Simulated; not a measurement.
# BaBi: one candidate structure, part 2 of 4

Aim: relax BaBi from this start, cinnabar type (P3_221, No. 154), and see where it ends.

DFT PBE, scalar-relativistic, plane waves, PAW. Earlier steps stand in the parts before.

## 3. Coarse relaxation

input.yaml reads:

```yaml
crystal:
  lattice:
    - [4.7276033375, 0.0, 0.0]
    - [-2.3638016688, 4.0942245893, 0.0]
    - [0.0, 0.0, 10.8307115186]
  atoms:
    - { symbol: Ba, position: [0.7198, 0.0, 0.6666666667] }
    - { symbol: Ba, position: [0.0, 0.7198, 0.3333333333] }
    - { symbol: Ba, position: [0.2802, 0.2802, 0.0] }
    - { symbol: Bi, position: [0.4889, 0.0, 0.1666666667] }
    - { symbol: Bi, position: [0.0, 0.4889, 0.8333333333] }
    - { symbol: Bi, position: [0.5111, 0.5111, 0.5] }
basis:
  ecutwfc: 420
kpoints:
  mp_grid: { grid: [6, 6, 2] }
hamiltonian:
  xc: pbe
scf:
  occupations: { method: gaussian, width: 0.1 }
  lower_state_search: "off"
output:
  forces: true
  stress: true
  eigenvalues: true
relax:
  adjacent_minimum: "off"
  f_tol: 0.04
  max_steps: 70
  cell: { stress_tol: 0.4 }
```

Started as:

```console
$ dft run input.yaml --threads 1 --pin off --max-ram 2560MiB --backend cpu --events-out ev --progress --plain --runs-dir out
```

Output:

```text
Warning: RAYON_NUM_THREADS=1 ignored (pool sized by the plan → 1); use --threads N
Engine: dft, aarch64-unknown-linux-gnu
Pseudopotentials: kind: paw
Pseudopotential: Ba, paw, valence charge 10, recommended cutoff 420 eV (normal), Ba.paw
Pseudopotential: Bi, paw, valence charge 15, recommended cutoff 420 eV (normal), Bi.paw
Functional definition: PBE
  parameter kappa = 0.804
  parameter beta = 0.06672455060314922
  exchange = pbe_x(kappa = kappa, mu = beta*pi^2/3)
  correlation = pbe_c(beta = beta)
Crystal: 6 atoms, lattice volume = 209.638 Å³
Basis set: ecut = 420 eV, 4075 PW (Γ), exchange–correlation on 64×64×150 points (8 copies of the dense FFT grid, shifted against one another)
Bands: 45, of which v1, the nominal top of the filled ones, is band 38 counted from 1 (37 counted from 0)
Symmetry: 6 space group operations
Space group: P3221 (ITA 154), of the structure as read, at distance tolerance 5.9e-5 Å
k-points: 14 of 72 (time reversal used)
Non-local potential: Ba, projectors of the file, l = 0: 3, l = 1: 2, l = 2: 2, l = 3: 2
Non-local potential: Bi, projectors of the file, l = 0: 2, l = 1: 2, l = 2: 2, l = 3: 2
PAW form: soft (Blöchl's): semilocal exchange-correlation on the pseudo side does not see the compensation charge
PAW one-centre angular grid: Ba, 194 points (default); XC on 64 Gauss nodes
PAW one-centre angular grid: Bi, 590 points (default); XC on 64 Gauss nodes
Initial density: superposition of atomic densities (neutral atoms: chi_scale 0, normalization atom), corrected by the library's trained network
Initial wavefunctions: pseudopotential atomic-orbital guess
Functional: x = pbe(κ = 0.804, μ = 0.2195149727645171), c = pbe(β = 0.06672455060314922)
SCF iter   1: F=—  HF=-55034.184517 eV  |F-HF|=—  |Δ(HF+E_count)|=         —  Δρ=3.55e-3  dr2=4.31e-2  ethr=1.77e-3  ⟨swp⟩=10.5  Hψ=3324  notcnv=0
preconditioner: auto → Resta (q_TF=auto, 2.299 Å⁻¹)  ε∞=3.4  [insulator: Δε(μ)=0.175 eV  Ē_g=10.440 eV  σ=0.100 eV  W_gap=0.57  n_scr=36 (ndim 8)  ℏωp=16.0 eV  f_vac=0.000  D(μ)=1.27/eV (n_scr^D=2)  ε∞_Penn≈3.4]
SCF iter   2: F=—  HF=-55034.178951 eV  |F-HF|=—  |Δ(HF+E_count)|=   5.57e-3  Δρ=2.01e-3  dr2=1.43e-2  ethr=5.74e-5  ⟨swp⟩=2.1  Hψ=895  notcnv=0
SCF iter   3: F=—  HF=-55034.176850 eV  |F-HF|=—  |Δ(HF+E_count)|=   2.10e-3  Δρ=3.44e-4  dr2=3.42e-4  ethr=1.91e-5  ⟨swp⟩=2.0  Hψ=747  notcnv=0
SCF iter   4: F=—  HF=-55034.176911 eV  |F-HF|=—  |Δ(HF+E_count)|=   6.11e-5  Δρ=1.42e-4  dr2=4.60e-5  ethr=4.56e-7  ⟨swp⟩=2.0  Hψ=1083  notcnv=0
SCF iter   5: F=—  HF=-55034.176975 eV  |F-HF|=—  |Δ(HF+E_count)|=   6.39e-5  Δρ=2.31e-5  dr2=2.04e-6  ethr=6.13e-8  ⟨swp⟩=2.4  Hψ=1131  notcnv=0
SCF iter   6: F=—  HF=-55034.176975 eV  |F-HF|=—  |Δ(HF+E_count)|=   1.86e-7  Δρ=7.98e-6  dr2=1.99e-7  ethr=2.72e-9  ⟨swp⟩=2.4  Hψ=1000  notcnv=0
SCF iter   7: F=-55034.176975 eV  HF=-55034.176975 eV  |F-HF|=1.53e-10  |Δ(HF+E_count)|=   7.17e-8  Δρ=1.81e-6  dr2=1.12e-8  ethr=1.33e-10  ⟨swp⟩=12.1  Hψ=3580  notcnv=0
SCF 1 converged in 7 iterations: F = -55034.176975 eV  dr2 = 1.12e-8
relax step   1: F+E_penalty+E_count = -55034.17697488 eV  Δ(F+E_penalty+E_count) = +0.000e0 eV  max|allowed force component| = 5.635e0 eV/Å  Δτ_max = 0.0000 Å  P = +22.125 GPa  Ω = 209.638 Å³  (7 SCF iters, dr2 threshold 1.00e-7 eV, accepted)
Crystal: 6 atoms, lattice volume = 228.025 Å³
Basis set: ecut = 420 eV, 4435 PW (Γ), exchange–correlation on 64×64×150 points (8 copies of the dense FFT grid, shifted against one another)
Initial density: handed on by an earlier stage of this run
Initial wavefunctions: those handed on with the density
iter 1 solved again at ethr=2.30e-4 eV; its pass at ethr=3.10e-3 eV (dr2=1.72e-1 eV) is discarded
SCF iter   1: F=—  HF=-55038.731875 eV  |F-HF|=—  |Δ(HF+E_count)|=         —  Δρ=9.03e-3  dr2=1.72e-1  ethr=2.30e-4  ⟨swp⟩=1.4  Hψ=4188  notcnv=0
preconditioner: auto → Kerker (q_TF=auto, 2.267 Å⁻¹)  [metal: Δε(μ)=0.088 eV  Ē_g=10.300 eV  σ=0.100 eV  W_gap=0.46  n_scr=50 (ndim 8)  ℏωp=15.4 eV  f_vac=0.000  D(μ)=3.29/eV (n_scr^D=22)]
SCF iter   2: F=—  HF=-55038.698206 eV  |F-HF|=—  |Δ(HF+E_count)|=   3.37e-2  Δρ=5.16e-3  dr2=6.25e-2  ethr=2.30e-4  ⟨swp⟩=1.8  Hψ=907  notcnv=0
SCF iter   3: F=—  HF=-55038.686128 eV  |F-HF|=—  |Δ(HF+E_count)|=   1.21e-2  Δρ=9.52e-4  dr2=4.72e-3  ethr=8.33e-5  ⟨swp⟩=2.1  Hψ=1112  notcnv=0
SCF iter   4: F=—  HF=-55038.686012 eV  |F-HF|=—  |Δ(HF+E_count)|=   1.16e-4  Δρ=2.80e-4  dr2=4.39e-4  ethr=6.30e-6  ⟨swp⟩=2.1  Hψ=1039  notcnv=0
SCF iter   5: F=—  HF=-55038.686108 eV  |F-HF|=—  |Δ(HF+E_count)|=   9.58e-5  Δρ=8.69e-5  dr2=3.11e-5  ethr=5.85e-7  ⟨swp⟩=2.1  Hψ=1000  notcnv=0
SCF iter   6: F=—  HF=-55038.686120 eV  |F-HF|=—  |Δ(HF+E_count)|=   1.17e-5  Δρ=2.52e-5  dr2=2.57e-6  ethr=4.15e-8  ⟨swp⟩=2.4  Hψ=1142  notcnv=0
SCF iter   7: F=-55038.686121 eV  HF=-55038.686121 eV  |F-HF|=7.02e-8  |Δ(HF+E_count)|=   1.18e-6  Δρ=8.91e-6  dr2=2.82e-7  ethr=8.00e-10  ⟨swp⟩=10.1  Hψ=3648  notcnv=0
SCF 2 converged in 7 iterations: F = -55038.686121 eV  dr2 = 2.82e-7
relax step   2: F+E_penalty+E_count = -55038.68612098 eV  Δ(F+E_penalty+E_count) = -4.509e0 eV  max|allowed force component| = 2.993e0 eV/Å  Δτ_max = 0.1950 Å  P = +11.323 GPa  Ω = 228.025 Å³  energy of the carried Pulay correction = -1.913e-3 eV  (7 SCF iters, dr2 threshold 6.00e-7 eV, accepted)
Crystal: 6 atoms, lattice volume = 245.886 Å³
Basis set: ecut = 420 eV, 4773 PW (Γ), exchange–correlation on 64×64×150 points (8 copies of the dense FFT grid, shifted against one another)
iter 1 solved again at ethr=2.19e-4 eV; its pass at ethr=3.10e-3 eV (dr2=1.64e-1 eV) is discarded
SCF iter   1: F=—  HF=-55040.931502 eV  |F-HF|=—  |Δ(HF+E_count)|=         —  Δρ=8.39e-3  dr2=1.63e-1  ethr=2.19e-4  ⟨swp⟩=2.1  Hψ=4451  notcnv=0
preconditioner: auto → Kerker (q_TF=auto, 2.238 Å⁻¹)  [metal: Δε(μ)=0.017 eV  Ē_g=10.196 eV  σ=0.100 eV  W_gap=0.10  n_scr=50 (ndim 8)  ℏωp=14.8 eV  f_vac=0.000  D(μ)=3.92/eV (n_scr^D=24)]
SCF iter   2: F=—  HF=-55040.899078 eV  |F-HF|=—  |Δ(HF+E_count)|=   3.24e-2  Δρ=4.68e-3  dr2=5.38e-2  ethr=2.17e-4  ⟨swp⟩=2.1  Hψ=1023  notcnv=0
SCF iter   3: F=—  HF=-55040.889794 eV  |F-HF|=—  |Δ(HF+E_count)|=   9.28e-3  Δρ=9.75e-4  dr2=5.17e-3  ethr=7.17e-5  ⟨swp⟩=2.2  Hψ=1028  notcnv=0
SCF iter   4: F=—  HF=-55040.890079 eV  |F-HF|=—  |Δ(HF+E_count)|=   2.86e-4  Δρ=2.73e-4  dr2=4.74e-4  ethr=6.89e-6  ⟨swp⟩=2.1  Hψ=1078  notcnv=0
SCF iter   5: F=—  HF=-55040.890100 eV  |F-HF|=—  |Δ(HF+E_count)|=   2.10e-5  Δρ=9.07e-5  dr2=3.98e-5  ethr=6.32e-7  ⟨swp⟩=2.1  Hψ=1124  notcnv=0
SCF iter   6: F=—  HF=-55040.890109 eV  |F-HF|=—  |Δ(HF+E_count)|=   8.76e-6  Δρ=3.01e-5  dr2=4.63e-6  ethr=5.31e-8  ⟨swp⟩=2.4  Hψ=1055  notcnv=0
SCF iter   7: F=-55040.890110 eV  HF=-55040.890110 eV  |F-HF|=9.82e-8  |Δ(HF+E_count)|=   8.22e-7  Δρ=1.21e-5  dr2=5.52e-7  ethr=8.00e-10  ⟨swp⟩=11.3  Hψ=4159  notcnv=0
SCF 3 converged in 7 iterations: F = -55040.890110 eV  dr2 = 5.52e-7
relax step   3: F+E_penalty+E_count = -55040.89010980 eV  Δ(F+E_penalty+E_count) = -2.204e0 eV  max|allowed force component| = 1.499e0 eV/Å  Δτ_max = 0.1943 Å  P = +5.348 GPa  Ω = 245.886 Å³  energy of the carried Pulay correction = -3.624e-3 eV  (7 SCF iters, dr2 threshold 6.00e-7 eV, accepted)
[... from here on, the SCF cycles and remarks between the steps are left out ...]
relax step   4: F+E_penalty+E_count = -55041.86494261 eV  Δ(F+E_penalty+E_count) = -9.748e-1 eV  max|allowed force component| = 4.947e-1 eV/Å  Δτ_max = 0.1977 Å  P = +1.879 GPa  Ω = 262.632 Å³  energy of the carried Pulay correction = -5.113e-3 eV  (7 SCF iters, dr2 threshold 6.00e-7 eV, accepted)
relax step   5: F+E_penalty+E_count = -55042.19688105 eV  Δ(F+E_penalty+E_count) = -3.319e-1 eV  max|allowed force component| = 2.155e-1 eV/Å  Δτ_max = 0.1235 Å  P = +0.672 GPa  Ω = 267.401 Å³  energy of the carried Pulay correction = -5.518e-3 eV  (7 SCF iters, dr2 threshold 6.00e-7 eV, accepted)
relax step   6: F+E_penalty+E_count = -55042.39959410 eV  Δ(F+E_penalty+E_count) = -2.027e-1 eV  max|allowed force component| = 6.324e-2 eV/Å  Δτ_max = 0.0956 Å  P = -0.260 GPa  Ω = 268.685 Å³  energy of the carried Pulay correction = -5.625e-3 eV  (6 SCF iters, dr2 threshold 6.00e-7 eV, accepted)
relax step   7: F+E_penalty+E_count = -55042.51235669 eV  Δ(F+E_penalty+E_count) = -1.128e-1 eV  max|allowed force component| = 4.535e-2 eV/Å  Δτ_max = 0.0472 Å  P = -0.638 GPa  Ω = 264.171 Å³  energy of the carried Pulay correction = -5.244e-3 eV  (5 SCF iters, dr2 threshold 6.00e-7 eV, accepted)
relax step   8: F+E_penalty+E_count = -55042.59327147 eV  Δ(F+E_penalty+E_count) = -8.091e-2 eV  max|allowed force component| = 5.197e-2 eV/Å  Δτ_max = 0.0032 Å  P = +0.011 GPa  Ω = 252.201 Å³  energy of the carried Pulay correction = -4.198e-3 eV  (5 SCF iters, dr2 threshold 6.00e-7 eV, accepted)
relax step   9: F+E_penalty+E_count = -55042.61455792 eV  Δ(F+E_penalty+E_count) = -2.129e-2 eV  max|allowed force component| = 3.706e-2 eV/Å  Δτ_max = 0.0075 Å  P = +0.182 GPa  Ω = 243.830 Å³  energy of the carried Pulay correction = -3.434e-3 eV  (6 SCF iters, dr2 threshold 5.98e-7 eV, accepted)
relax step  10: F+E_penalty+E_count = -55042.76074011 eV  Δ(F+E_penalty+E_count) = -1.462e-1 eV  max|allowed force component| = 3.692e-2 eV/Å  Δτ_max = 0.0000 Å  P = +1.174 GPa  Ω = 243.830 Å³  stress off target by 1.60e0 GPa  SCF on the basis re-selected at this cell (its energy is not comparable with the rows above)  (6 SCF iters)
relax step  11: F+E_penalty+E_count = -55042.81875823 eV  Δ(F+E_penalty+E_count) = -5.802e-2 eV  max|allowed force component| = 1.529e-3 eV/Å  Δτ_max = 0.0162 Å  P = +0.187 GPa  Ω = 249.766 Å³  energy of the carried Pulay correction = -4.604e-4 eV  (6 SCF iters, dr2 threshold 6.00e-7 eV, accepted)
relax step  12: F+E_penalty+E_count = -55042.83064673 eV  Δ(F+E_penalty+E_count) = -1.189e-2 eV  max|allowed force component| = 3.781e-2 eV/Å  Δτ_max = 0.0091 Å  P = +0.120 GPa  Ω = 247.826 Å³  energy of the carried Pulay correction = -2.771e-4 eV  (7 SCF iters, accepted)
relax step  13: F+E_penalty+E_count = -55042.82687220 eV  Δ(F+E_penalty+E_count) = +3.775e-3 eV  max|allowed force component| = 1.082e-1 eV/Å  Δτ_max = 0.0334 Å  P = -0.058 GPa  Ω = 247.784 Å³  energy of the carried Pulay correction = -2.584e-4 eV  (8 SCF iters, rejected (line search))
relax step  14: F+E_penalty+E_count = -55042.83350299 eV  Δ(F+E_penalty+E_count) = -2.856e-3 eV  max|allowed force component| = 1.383e-3 eV/Å  Δτ_max = 0.0096 Å  P = +0.004 GPa  Ω = 247.950 Å³  energy of the carried Pulay correction = -2.797e-4 eV  (9 SCF iters, accepted)
iter 1 solved again at ethr=4.78e-7 eV; its pass at ethr=3.10e-3 eV (dr2=3.59e-4 eV) is discarded
SCF iter   1: F=—  HF=-55042.830305 eV  |F-HF|=—  |Δ(HF+E_count)|=         —  Δρ=3.04e-4  dr2=6.06e-6  ethr=4.78e-7  ⟨swp⟩=3.4  Hψ=4961  notcnv=0
preconditioner: auto → Kerker (q_TF=auto, 2.235 Å⁻¹)  [metal: Δε(μ)=0.030 eV  Ē_g=10.076 eV  σ=0.100 eV  W_gap=0.17  n_scr=40 (ndim 8)  ℏωp=14.7 eV  f_vac=0.000  D(μ)=5.92/eV (n_scr^D=34)]
SCF iter   2: F=—  HF=-55042.832839 eV  |F-HF|=—  |Δ(HF+E_count)|=   2.53e-3  Δρ=1.54e-4  dr2=1.46e-6  ethr=8.08e-9  ⟨swp⟩=2.0  Hψ=977  notcnv=0
SCF iter   3: F=—  HF=-55042.833693 eV  |F-HF|=—  |Δ(HF+E_count)|=   8.54e-4  Δρ=5.86e-6  dr2=1.31e-8  ethr=1.95e-9  ⟨swp⟩=2.0  Hψ=904  notcnv=0
SCF iter   4: F=—  HF=-55042.833694 eV  |F-HF|=—  |Δ(HF+E_count)|=   1.05e-6  Δρ=8.58e-7  dr2=5.02e-9  ethr=5.12e-12  ⟨swp⟩=9.2  Hψ=3435  notcnv=0
SCF iter   5: F=-55042.833694 eV  HF=-55042.833694 eV  |F-HF|=3.13e-10  |Δ(HF+E_count)|=  3.42e-10  Δρ=3.94e-7  dr2=1.10e-9  ethr=5.12e-12  ⟨swp⟩=5.0  Hψ=1966  notcnv=0
SCF 15 converged in 5 iterations: F = -55042.833694 eV  dr2 = 1.10e-9
relax step  15: F+E_penalty+E_count = -55042.83369385 eV  Δ(F+E_penalty+E_count) = -1.909e-4 eV  max|allowed force component| = 1.386e-3 eV/Å  Δτ_max = 0.0000 Å  P = +0.002 GPa  Ω = 247.950 Å³  stress off target by 4.70e-2 GPa  SCF on the basis re-selected at this cell (its energy is not comparable with the rows above)  (5 SCF iters)
basis re-selected at this cell: Δ(F+E_penalty+E_count) = -1.909e-4 eV, ΔP = -0.003 GPa vs the last step (what re-selecting the basis moved, of the pressure what is left beyond the Pulay correction that the steps carried, after the strain that the cell walked since its last selection, with what the two solves' SCF thresholds leave and, on support functions, any second-order correction that the steps lacked; it is no measure of the basis error at this ecutwfc). This SCF's stress stands 4.70e-2 GPa from its target on what of the cell is left free (relax.cell.stress_tol is 4.00e-1 GPa) and its largest allowed force component is 1.39e-3 eV/Å (relax.f_tol is 4.00e-2 eV/Å): within both
SCF converged after 5 iterations
Free energy (F): -55042.833694 eV
Harris-Foulkes:  -55042.833694 eV  (|F-HF|=3.13e-10)
Internal energy: -55042.804073 eV  (E = F + TS)
E sigma→0 (E₀):  -55042.818883 eV
Entropy (-TS):   -0.029621 eV (-4.937 meV/atom)
Fermi energy:    8.406970 eV
--- Per-component energies (eV) ---
  E_band       = -509.715784
  E_kinetic    = 1413.648661
  E_local      = -5879.526861  (includes V_loc(G=0)·N_el)
  E_nonlocal   = 1845.134224
  E_hartree    = 1957.716826
  E_xc         = -956.108886
  E_vxc        = -837.564049  (∫ρ·V_xc dr)
  E_paw        = -47668.357353  (= ΣΔE_a)
  E_vpaw       = -966.841806  (= ΣTr[D̂ρ^β])
  E_aug_tail   = -0.001311  (compensation charges beyond the density's cutoff)
  E_ewald      = -5755.309372
  E_smearing   = -0.029621  (= −TS)
  E_closure    = -0.000000  (closes the sum)
  Σ components = -55042.833694   (vs F -55042.833694, Δ=0.00e0)
--- Forces (eV/Å), atoms counted from 1 ---
  atom   1  Ba     0.00081492     0.00000000     0.00000000
  atom   2  Ba    -0.00040746     0.00070574    -0.00000000
  atom   3  Ba    -0.00040746    -0.00070574     0.00000000
  atom   4  Bi     0.00138597     0.00000000     0.00000000
  atom   5  Bi    -0.00069298     0.00120028    -0.00000000
  atom   6  Bi    -0.00069298    -0.00120028     0.00000000
  max |Σ_I F_I| component: 1.08e-19 eV/Å
--- Stress (GPa, compression-positive) ---
        0.025818      -0.000000      -0.000000
       -0.000000       0.025818      -0.000000
       -0.000000      -0.000000      -0.047035
  P = ⅓ Tr σ = 0.0015 GPa (0.015 kbar)
--- Band table (eV; the first three rows and the last of 14) ---
  k-point 0: bands = ["-19.6149", "-19.5727", "-19.5727", "-13.4931", "-13.4931", "-13.4870", "-13.4787", "-13.4787", "-13.4750", "-13.4750", "-13.4750", "-13.4750", "-13.4314", "-13.4314", "-13.4263", "-13.4263", "-13.4263", "-13.4263", "-4.9633", "-4.9633", "-4.8539", "-4.8538", "-4.8538", "-4.8538", "-4.7192", "-4.7192", "-4.6922", "-1.8898", "-1.1449", "-1.1449", "6.6706", "6.6709", "6.6709", "6.6711", "6.8436", "6.8436", "8.9667", "8.9667", "9.1144", "9.2754", "9.2754", "10.3219", "10.6707", "10.6707", "11.6348"]
  k-point 1: bands = ["-19.6008", "-19.6008", "-19.5588", "-13.4963", "-13.4888", "-13.4888", "-13.4767", "-13.4767", "-13.4767", "-13.4767", "-13.4752", "-13.4752", "-13.4304", "-13.4304", "-13.4304", "-13.4304", "-13.4232", "-13.4232", "-4.9978", "-4.8930", "-4.8930", "-4.8247", "-4.8247", "-4.7670", "-4.7670", "-4.7670", "-4.7669", "-1.5723", "-1.5723", "-0.9460", "5.9824", "6.1689", "6.1689", "7.6379", "7.6379", "7.8781", "7.8787", "7.8787", "7.8793", "10.2321", "10.2329", "10.2329", "10.2336", "12.1673", "12.1673"]
  k-point 2: bands = ["-19.6113", "-19.5746", "-19.5740", "-13.4929", "-13.4928", "-13.4876", "-13.4787", "-13.4778", "-13.4769", "-13.4765", "-13.4727", "-13.4726", "-13.4314", "-13.4310", "-13.4284", "-13.4283", "-13.4246", "-13.4241", "-5.0142", "-4.9909", "-4.9126", "-4.8494", "-4.8017", "-4.7907", "-4.7625", "-4.7217", "-4.7061", "-1.7457", "-1.1847", "-1.1605", "6.3206", "6.4381", "6.7769", "6.7978", "7.5163", "7.5382", "7.9039", "8.5345", "8.5832", "9.7515", "10.0665", "10.2423", "10.5782", "11.1740", "11.1785"]
  k-point 13: bands = ["-19.5860", "-19.5860", "-19.5860", "-13.4914", "-13.4914", "-13.4914", "-13.4775", "-13.4775", "-13.4775", "-13.4722", "-13.4722", "-13.4722", "-13.4303", "-13.4303", "-13.4303", "-13.4249", "-13.4249", "-13.4249", "-5.0945", "-5.0942", "-5.0942", "-4.7579", "-4.7579", "-4.7579", "-4.7466", "-4.7466", "-4.7466", "-1.2336", "-1.2335", "-1.2335", "6.0900", "6.0902", "6.0902", "7.6914", "7.6914", "7.6926", "8.2346", "8.2346", "8.2353", "10.4288", "10.4290", "10.4290", "11.7621", "11.7621", "11.7622"]
--- Relaxed structure (13 steps of the walk, 12 accepted, 2 SCFs on fresh bases) ---
  F+E_penalty+E_count = -55042.83369385 eV   max|allowed force component| = 1.386e-3 eV/Å   (the final SCF, on the basis selected at the relaxed cell)
  cell:  # Å, volume = 247.9505 Å³
    - [5.898466354508862, 3.601698624182734e-11, 3.618400393805635e-18]
    - [-2.9492331772856226, 5.108221706354454, -2.6414303264425295e-19]
    - [8.289581004623943e-18, 4.087237536941578e-18, 8.229171138356744]
  atoms:
    - { symbol: Ba, position: [0.6666660353310783, -4.442910734448583e-18, 0.6666666666666666] }
    - { symbol: Ba, position: [-5.611296578534522e-17, 0.6666660353310779, 0.3333333333333333] }
    - { symbol: Ba, position: [0.33333396466892184, 0.33333396466892184, 2.452241306432666e-18] }
    - { symbol: Bi, position: [0.6665507489653998, 6.051605130882121e-18, 0.16666666666666666] }
    - { symbol: Bi, position: [-1.5045363852184985e-18, 0.6665507489653999, 0.8333333333333333] }
    - { symbol: Bi, position: [0.3334492510346, 0.3334492510346, 0.49999999999999994] }
```

Run time: 3.3 min. Hardware: 1 thread of Arm Neoverse V2, shared host; peak memory 0.46 GiB.

The steps of the relaxation:

| step | E - E(step 1) (eV/cell) | largest force component (eV/Å) | pressure (GPa) | volume (Å³) |
| --- | --- | --- | --- | --- |
| 1 | 0.0000 | 5.6354 | 22.12 | 209.64 |
| 2 | -4.5091 | 2.9927 | 11.32 | 228.03 |
| 3 | -6.7131 | 1.4990 | 5.35 | 245.89 |
| 4 | -7.6880 | 0.4947 | 1.88 | 262.63 |
| 5 | -8.0199 | 0.2155 | 0.67 | 267.40 |
| 6 | -8.2226 | 0.0632 | -0.26 | 268.69 |
| 7 | -8.3354 | 0.0453 | -0.64 | 264.17 |
| 8 | -8.4163 | 0.0520 | 0.01 | 252.20 |
| 9 | -8.4376 | 0.0371 | 0.18 | 243.83 |
| 10 | -8.5838 | 0.0369 | 1.17 | 243.83 |
| 11 | -8.6418 | 0.0015 | 0.19 | 249.77 |
| 12 | -8.6537 | 0.0378 | 0.12 | 247.83 |
| 13 | -8.6499 | 0.1082 | -0.06 | 247.78 |
| 14 | -8.6565 | 0.0014 | 0.00 | 247.95 |
| 15 | -8.6567 | 0.0014 | 0.00 | 247.95 |

Step 1 is the start. Steps 10, 15 each repeat the geometry before them on a plane-wave basis chosen anew, so the energy can jump there without any move. Step 13 was tried and not accepted.

|  | before | after | change |
| --- | --- | --- | --- |
| a (Å) | 4.728 | 5.898 | +24.8 % |
| b (Å) | 4.728 | 5.898 | +24.8 % |
| c (Å) | 10.831 | 8.229 | -24.0 % |
| volume (Å³/atom) | 34.94 | 41.33 | +18.3 % |
| shortest distance (Å) | 2.701 | 3.671 | +35.9 % |
| space group (0.01 Å) | P3_221 | R-3m | changed |

Forces and stress were held to the start's 6 operations: a distortion of lower symmetry was not tested.

(Part 2 of 4 ends here.)
